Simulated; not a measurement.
# NaZn2Rh (element-swapped structure): how the settings move a single-point run, part 2 of 2

Question: which choices in the input matter for NaZn2Rh (element-swapped structure)?

Reference level DFT PBE, plane waves, PAW, scalar-relativistic, no spin polarisation. The steps go on from the part before.

**5. Changing settings: xc pbesol**

Input file input.yaml:

```yaml
crystal:
  lattice:
    - [3.41712, 0.0, 0.0]
    - [-1.70856, 2.959316, 0.0]
    - [0.0, -1.972873, 5.710643]
  atoms:
    - { symbol: Na, position: [0.0, 0.0, 0.0] }
    - { symbol: Zn, position: [0.234, 0.468, 0.702] }
    - { symbol: Zn, position: [0.766, 0.532, 0.298] }
    - { symbol: Rh, position: [0.5, 0.0, 0.5] }
  symmetry: { tolerance: 0.0003 }
kpoints:
  mp_grid: { grid: [6, 6, 6], shift: [0, 0, 0] }
magnetization:
  spin_polarized: false
scf:
  occupations: { method: fermi_dirac, width: 0.0884 }
hamiltonian:
  pseudopotentials: { kind: paw }
  xc: pbesol
basis:
  ecutwfc: 420
output:
  forces: true
  stress: true
  eigenvalues: true
  write_density: true
  write_potential: true
  elf: true
  volumetric_format: npy
```

On the command line:

```
dft run input.yaml --threads 1 --pin off --max-ram 2560MiB --backend cpu --events-out ev --progress --plain --runs-dir out
```

The program printed:

```text
Warning: crystal.lattice misses the space group found at crystal.symmetry.tolerance 3.0e-4 in a digit that the deck types, which is why this is a warning: making the lattice exact moves one of its numbers by a whole unit of that number's last typed decimal, or more. The operation that it misses by the most changes a squared length by the fraction 2.32e-6. The run uses the lattice that is a stretch of the typed one, with no rotation, onto the one that keeps every operation to a double's rounding (on a very oblique basis the stretch itself rounds by more); the deck's lattice vector that moved farthest moved by 2.20e-6 Å. To run the lattice as typed, set crystal.symmetry.tolerance under 2.32e-6, the least fraction by which an operation that the lattice misses changes a squared length (the same key also sets how far an atom may lie from its image, so lowering it can lose operations that the atoms keep only within it), or set crystal.symmetry.detect: false (a key that needs symmetry detection or time reversal refuses this as the deck is read). crystal.lattice made exact, in Å and degrees: [[3.4171218892176887, 0.0, 0.0], [-1.7085609446088443, 2.9593143638901798, -1.1227888025532261e-6], [0.0, -1.9728740759273855, 5.710643748527102]]. Pasted over the deck's crystal.lattice, beside positions in fractional coordinates, it runs the same cell (given as lengths and angles, that cell in the form's own orientation, a rigid turn of the misfit's size from the one run here, for which a checkpoint.post_process_only pass over this run's state can be refused: where this run relaxes nothing, give such a pass this deck's own crystal.lattice, as typed; behind a relaxation, as crystal.lattice, the state's own cell, identity.cell in its checkpoint.json), and a matrix so pasted ends this notice, except on a very skew basis of the lattice, where the rounding of the pasted numbers themselves can read as a misfit: the cell is then moved again, and that move is told again. The lattice as run is in this notice's lattice.as_run_ang field (Run.prep()["deck_notices"] in Python, the deck_notice line of an events file, deck_notices of dft run --dry-run=json, or deck_notices in record.json in the deck's checkpoint.write directory).
Warning: RAYON_NUM_THREADS=1 ignored (pool sized by the plan → 1); use --threads N
Engine: dft, aarch64-unknown-linux-gnu
Pseudopotentials: kind: paw
Pseudopotential: Na, paw, valence charge 9, recommended cutoff 420 eV (normal), Na.paw
Pseudopotential: Zn, paw, valence charge 12, recommended cutoff 420 eV (normal), Zn.paw
Pseudopotential: Rh, paw, valence charge 17, recommended cutoff 420 eV (normal), Rh.paw
Functional definition: PBEsol
  exchange = pbesol_x
  correlation = pbesol_c
Crystal: 4 atoms, lattice volume = 57.748 Å³
Basis set: ecut = 420 eV, 1117 PW (Γ), exchange–correlation on 48×48×90 points (8 copies of the dense FFT grid, shifted against one another)
Bands: 30, of which v1, the nominal top of the filled ones, is band 25 counted from 1 (24 counted from 0)
Symmetry: 12 space group operations
Space group: R-3m (ITA 166), of the structure as read, at distance tolerance 1.2e-3 Å
k-points: 32 of 216
Non-local potential: Na, projectors of the file, l = 0: 3, l = 1: 2, l = 2: 1
Non-local potential: Zn, projectors of the file, l = 0: 2, l = 1: 2, l = 2: 3, l = 3: 1
Non-local potential: Rh, projectors of the file, l = 0: 3, l = 1: 2, l = 2: 2, l = 3: 1
PAW form: soft (Blöchl's): semilocal exchange-correlation on the pseudo side does not see the compensation charge
PAW frozen core: Na, regenerated for the run's functional, and the local potential with it (the file was generated under x = pbe(κ = 0.804, μ = 0.2195149727645171), c = pbe(β = 0.06672455060314922))
PAW frozen core: Zn, regenerated for the run's functional, and the local potential with it (the file was generated under x = pbe(κ = 0.804, μ = 0.2195149727645171), c = pbe(β = 0.06672455060314922))
PAW frozen core: Rh, regenerated for the run's functional, and the local potential with it (the file was generated under x = pbe(κ = 0.804, μ = 0.2195149727645171), c = pbe(β = 0.06672455060314922))
PAW one-centre angular grid: Na, 110 points (default); XC on 64 Gauss nodes
PAW one-centre angular grid: Zn, 590 points (default); XC on 64 Gauss nodes
PAW one-centre angular grid: Rh, 590 points (default); XC on 64 Gauss nodes
Initial density: superposition of atomic densities (neutral atoms: chi_scale 0, normalization atom), corrected by the library's trained network
Initial wavefunctions: pseudopotential atomic-orbital guess
Functional: x = pbesol(κ = 0.804, μ = 0.12345679012345678), c = pbesol(β = 0.046)
SCF iter   1: F=—  HF=-14374.433502 eV  |F-HF|=—  |Δ(HF+E_count)|=         —  Δρ=9.85e-3  dr2=1.01e-1  ethr=1.77e-3  ⟨swp⟩=6.0  Hψ=3835  notcnv=0
preconditioner: auto → Kerker (q_TF=auto, 2.664 Å⁻¹)  [metal: Δε(μ)=0.088 eV  Ē_g=12.324 eV  σ=0.088 eV  W_gap=0.24  n_scr=22 (ndim 8)  ℏωp=30.9 eV  f_vac=0.000  D(μ)=1.11/eV (n_scr^D=2)]
SCF iter   2: F=—  HF=-14374.421413 eV  |F-HF|=—  |Δ(HF+E_count)|=   1.21e-2  Δρ=4.27e-3  dr2=3.36e-2  ethr=2.03e-4  ⟨swp⟩=1.1  Hψ=1218  notcnv=0
SCF iter   3: F=—  HF=-14374.417664 eV  |F-HF|=—  |Δ(HF+E_count)|=   3.75e-3  Δρ=2.15e-3  dr2=6.23e-3  ethr=6.73e-5  ⟨swp⟩=2.1  Hψ=1497  notcnv=0
SCF iter   4: F=—  HF=-14374.416320 eV  |F-HF|=—  |Δ(HF+E_count)|=   1.34e-3  Δρ=9.90e-4  dr2=1.77e-3  ethr=1.25e-5  ⟨swp⟩=2.0  Hψ=1292  notcnv=0
SCF iter   5: F=—  HF=-14374.415876 eV  |F-HF|=—  |Δ(HF+E_count)|=   4.44e-4  Δρ=3.54e-4  dr2=1.66e-4  ethr=3.55e-6  ⟨swp⟩=2.5  Hψ=1523  notcnv=0
SCF iter   6: F=—  HF=-14374.415838 eV  |F-HF|=—  |Δ(HF+E_count)|=   3.73e-5  Δρ=1.59e-4  dr2=1.33e-5  ethr=3.31e-7  ⟨swp⟩=2.0  Hψ=1408  notcnv=0
SCF iter   7: F=—  HF=-14374.415832 eV  |F-HF|=—  |Δ(HF+E_count)|=   6.36e-6  Δρ=5.94e-5  dr2=2.59e-6  ethr=2.66e-8  ⟨swp⟩=2.8  Hψ=1655  notcnv=0
SCF iter   8: F=—  HF=-14374.415831 eV  |F-HF|=—  |Δ(HF+E_count)|=   6.75e-7  Δρ=1.91e-5  dr2=1.97e-7  ethr=5.19e-9  ⟨swp⟩=2.0  Hψ=1595  notcnv=0
SCF iter   9: F=-14374.415831 eV  HF=-14374.415831 eV  |F-HF|=4.61e-9  |Δ(HF+E_count)|=   2.07e-9  Δρ=5.84e-6  dr2=1.82e-8  ethr=2.00e-10  ⟨swp⟩=8.1  Hψ=6056  notcnv=0
SCF 1 converged in 9 iterations: F = -14374.415831 eV  dr2 = 1.82e-8
SCF converged after 9 iterations
Free energy (F): -14374.415831 eV
Harris-Foulkes:  -14374.415831 eV  (|F-HF|=4.61e-9)
Internal energy: -14374.383681 eV  (E = F + TS)
E sigma→0 (E₀):  -14374.399756 eV
Entropy (-TS):   -0.032150 eV (-8.038 meV/atom)
Fermi energy:    12.692244 eV
--- Per-component energies (eV) ---
  E_band       = -239.539685
  E_kinetic    = 973.335454
  E_local      = -6810.630785  (includes V_loc(G=0)·N_el)
  E_nonlocal   = 1701.842459
  E_hartree    = 2714.343039
  E_xc         = -537.417230
  E_vxc        = -441.612382  (∫ρ·V_xc dr)
  E_paw        = -7352.754584  (= ΣΔE_a)
  E_vpaw       = -1091.151245  (= ΣTr[D̂ρ^β])
  E_aug_tail   = 0.000236  (compensation charges beyond the density's cutoff)
  E_ewald      = -5065.027874
  E_core_change = 1.925603  (= ΣΔE_core)
  E_smearing   = -0.032150  (= −TS)
  E_closure    = 0.000000  (closes the sum)
  Σ components = -14374.415831   (vs F -14374.415831, Δ=0.00e0)
--- Forces (eV/Å), atoms counted from 1 ---
  atom   1  Na     0.00000000    -0.00000000     0.00000000
  atom   2  Zn     0.00000000     0.00000051     1.35252241
  atom   3  Zn    -0.00000000    -0.00000051    -1.35252241
  atom   4  Rh    -0.00000000     0.00000000     0.00000000
  max |Σ_I F_I| component: 2.22e-16 eV/Å
--- Stress (GPa, compression-positive) ---
       33.918786       0.000000       0.000000
        0.000000      33.918786      -0.000003
        0.000000      -0.000003      26.240133
  P = ⅓ Tr σ = 31.3592 GPa (313.592 kbar)
--- Band table (eV; the first three rows and the last of 32) ---
  k-point 0: bands = ["-65.3751", "-39.1954", "-33.4145", "-33.4145", "-33.3811", "-11.3299", "-11.2817", "-11.2817", "3.7570", "4.7320", "4.7320", "4.9844", "4.9844", "5.0684", "5.1434", "5.3037", "5.3037", "5.5743", "5.5743", "8.2793", "8.9941", "10.0821", "10.0821", "11.3042", "11.3042", "13.0572", "21.7529", "21.8346", "21.8346", "22.3374"]
  k-point 1: bands = ["-65.3751", "-39.1954", "-33.4145", "-33.4145", "-33.3811", "-11.3302", "-11.2817", "-11.2817", "3.8475", "4.7351", "4.7351", "4.9873", "4.9873", "5.0694", "5.1406", "5.3028", "5.3028", "5.5667", "5.5667", "7.6836", "9.3651", "10.0892", "10.0892", "11.3058", "11.3058", "13.5320", "20.7018", "21.3155", "21.3155", "22.4327"]
  k-point 2: bands = ["-65.3751", "-39.1954", "-33.4145", "-33.4145", "-33.3811", "-11.3309", "-11.2817", "-11.2817", "4.0635", "4.7414", "4.7414", "4.9933", "4.9933", "5.0713", "5.1345", "5.3008", "5.3008", "5.5513", "5.5513", "6.9297", "9.6497", "10.1036", "10.1036", "11.3089", "11.3089", "14.7861", "18.6479", "20.8341", "20.8341", "22.3029"]
  k-point 31: bands = ["-65.3716", "-39.1895", "-33.4483", "-33.4483", "-33.3742", "-11.3430", "-11.3429", "-11.3121", "4.9426", "4.9903", "5.0077", "5.0925", "5.1335", "5.2580", "5.4502", "5.4669", "5.5273", "5.5292", "8.1696", "8.1699", "9.3889", "9.5346", "10.2969", "12.1424", "12.2161", "12.7640", "13.5732", "15.1161", "15.6011", "18.3274"]
```

It took 7 s on 1 thread of Arm Neoverse N1, shared host; peak memory 0.36 GiB.

After a change of functional the difference of the totals has no physical meaning; the pressure goes from 37.2 to 31.4 GPa and the largest force goes from 1.71 to 1.35 eV/Å. At this fixed cell a lower pressure means that this functional prefers a smaller volume than the reference.

**6. A run with other settings**

Input file input.yaml:

```yaml
crystal:
  lattice:
    - [3.41712, 0.0, 0.0]
    - [-1.70856, 2.959316, 0.0]
    - [0.0, -1.972873, 5.710643]
  atoms:
    - { symbol: Na, position: [0.0, 0.0, 0.0] }
    - { symbol: Zn, position: [0.234, 0.468, 0.702] }
    - { symbol: Zn, position: [0.766, 0.532, 0.298] }
    - { symbol: Rh, position: [0.5, 0.0, 0.5] }
  symmetry: { tolerance: 0.0003 }
kpoints:
  mp_grid: { grid: [6, 6, 6], shift: [0, 0, 0], kspacing: 0.3 }
magnetization:
  spin_polarized: false
scf:
  occupations: { method: fermi_dirac, width: 0.0884 }
  max_iter: 75
hamiltonian:
  pseudopotentials: { kind: paw }
  xc: pbe
basis:
  ecutwfc: 420
output:
  forces: true
  stress: true
  eigenvalues: true
```

On the command line:

```
dft run input.yaml --threads 1 --pin off --max-ram 2560MiB --backend cpu --events-out ev --progress --plain --runs-dir out
```

The program printed:

```text
Error: invalid value for `kpoints.mp_grid.kspacing`: mutually exclusive with `grid` — set one or the other
```

Wall time 0.1 s (1 thread of Arm Neoverse N1, shared host); peak memory 0.076 GiB.

**7. Reading the log**

The program refused the input before any cycle. Its message: «invalid value for `kpoints.mp_grid.kspacing`: mutually exclusive with `grid` — set one or the other»

In the input, kpoints.mp_grid.kspacing is 0.3. The k-point mesh is ill-defined.

The cure: delete kpoints.mp_grid.kspacing.

**8. Comparison**

What follows sums up all 2 parts.

| run | ending | energy change | pressure (GPa) | gap (eV) | force (eV/Å) | cycles | time |
| --- | --- | --- | --- | --- | --- | --- | --- |
| reference | converged | 0 | 37.2 | 0.00 | 1.71 | 8 | 5.1 s |
| 1: spin_polarized true | converged | 0.0 meV/atom | 37.2 | 0.00 | 1.71 | 14 | 9.5 s |
| 2: scf.algorithm direct_min, xc revpbe | converged | not comparable | 39.9 | 0.00 | 1.79 | 6 | 22 s |
| 3: xc pbesol | converged | not comparable | 31.4 | 0.00 | 1.35 | 9 | 7 s |
| 4: kspacing 0.3 | refused | - | - | - | - | - | 0.1 s |

Times don't compare one to one where runs were asked for different outputs or read a saved state (see the inputs); cycles may leave out searches for a lower state.

Residual by cycle in the longest SCF loop of each run; runs are numbered as in the table. The quantity is the density residual dr2, in eV.

| cycle | reference | run 1 | run 2 | run 3 |
| --- | --- | --- | --- | --- |
| 1 | 0.0318 | 42.7 | 0.021 | 0.101 |
| 2 | 0.0174 | 1.66 | 0.00694 | 0.0336 |
| 3 | 0.00128 | 0.784 | 8.6e-5 | 0.00623 |
| 5 | 8.8e-5 | 0.147 | 3.5e-7 | 1.7e-4 |
| 6 | 9.6e-6 | 0.032 | 1.2e-8 | 1.3e-5 |
| 7 | 5.6e-7 | 0.0164 | - | 2.6e-6 |
| 8 | 4.2e-8 | 0.00795 | - | 2.0e-7 |
| 9 | - | 2.2e-4 | - | 1.8e-8 |
| 10 | - | 2.7e-5 | - | - |
| 12 | - | 9.4e-7 | - | - |
| 13 | - | 1.1e-7 | - | - |
| 14 | - | 1.6e-8 | - | - |

«spin_polarized true» leaves the energy as it was. The pressure spans 31.4 to 39.9 GPa over the reference and the converged variants. The structure is not at rest: the sound run finds 37 GPa, so these are no properties of the relaxed crystal.  1 of the 4 altered inputs did not end normally.

